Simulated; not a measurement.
# SiSbTe3: from a guess to a relaxed structure

Where does this trial cell of SiSbTe3 go when cell and atoms are let free?

Computed with an electronic-structure code (DFT PBE, scalar-relativistic, plane waves, PAW, unless a step's input says otherwise).

1 further run of the same task is left out (it didn't finish).

### Step 1. The system as given

It takes space group Pmmm (No. 47, orthorhombic). Conventional cell: a = 4.928 Å, b = 5.087 Å, c = 5.355 Å, α = 90.00°, β = 90.00°, γ = 90.00°. Around Si (site symmetry mmm) lie 12 Te at 3.54 to 3.69 Å. Sb (site symmetry mmm) is surrounded by 6 Te at 2.46 to 2.68 Å. Te (site symmetry mmm) has 2 Sb at 2.46 Å as nearest neighbours. Te (site symmetry mmm) has 2 Sb at 2.68 Å as nearest neighbours. Te (site symmetry mmm) has 2 Sb at 2.54 Å as nearest neighbours.

Coordinates:

```
CELL_PARAMETERS angstrom
4.92783 0.00000 0.00000
0.00000 5.08679 0.00000
0.00000 0.00000 5.35512
ATOMIC_POSITIONS crystal
Si 0.00000 0.00000 0.00000
Sb 0.50000 0.50000 0.50000
Te 0.00000 0.50000 0.50000
Te 0.50000 0.50000 0.00000
Te 0.50000 0.00000 0.50000
```

A structure generator made this guess: species swapped into a database cell of TiPbO3 (Pmmm, No. 47), with Sb on the Ti sites, Si on the Pb sites and Te on the O sites. The dimensions are guesses.

### Step 2. The guess as it stands, on a coarse mesh

input.yaml reads:

```yaml
crystal:
  lattice:
    - [4.92783246, 0.0, 0.0]
    - [0.0, 5.0867948, 0.0]
    - [0.0, 0.0, 5.35512318]
  atoms:
    - { symbol: Si, position: [0.0, 0.0, 0.0] }
    - { symbol: Sb, position: [0.5, 0.5, 0.5] }
    - { symbol: Te, position: [0.0, 0.5, 0.5] }
    - { symbol: Te, position: [0.5, 0.5, 0.0] }
    - { symbol: Te, position: [0.5, 0.0, 0.5] }
basis:
  ecutwfc: 420
kpoints:
  mp_grid: { grid: [4, 4, 4] }
hamiltonian:
  xc: pbe
scf:
  occupations: { method: gaussian, width: 0.1 }
  lower_state_search: "off"
output:
  forces: true
  stress: true
  eigenvalues: true
```

The run is started by

```
dft run input.yaml --threads 1 --pin off --max-ram 2560MiB --backend cpu --events-out ev --progress --plain --runs-dir out
```

Log, cut to the lines that bear on the results:

```text
[...]
SCF converged after 7 iterations
Free energy (F): -28052.585054 eV
[...]
E sigma→0 (E₀):  -28052.579678 eV
Entropy (-TS):   -0.010751 eV (-2.150 meV/atom)
Fermi energy:    10.272242 eV
[...]
--- Forces (eV/Å), atoms counted from 1 ---
  atom   1  Si     0.00000000     0.00000000     0.00000000
  atom   2  Sb     0.00000000     0.00000000     0.00000000
  atom   3  Te     0.00000000     0.00000000     0.00000000
  atom   4  Te    -0.00000000     0.00000000     0.00000000
  atom   5  Te    -0.00000000     0.00000000     0.00000000
[...]
--- Stress (GPa, compression-positive) ---
       27.644937      -0.000000       0.000000
       -0.000000      23.857242       0.000000
        0.000000       0.000000      18.540209
  P = ⅓ Tr σ = 23.3475 GPa (233.475 kbar)
--- Band table (eV; the first three rows and the last of 27) ---
[...]
```

It took 2.6 s on 1 thread of AMD EPYC 9R45 (Zen 5), shared host; peak memory 0.51 GiB.

From the probe: pressure 23.3 GPa, largest force 0.00 eV/Å, gap on this mesh none (metal). A cheap, loose relaxation comes first.

(Part 1 of 3 ends here.)
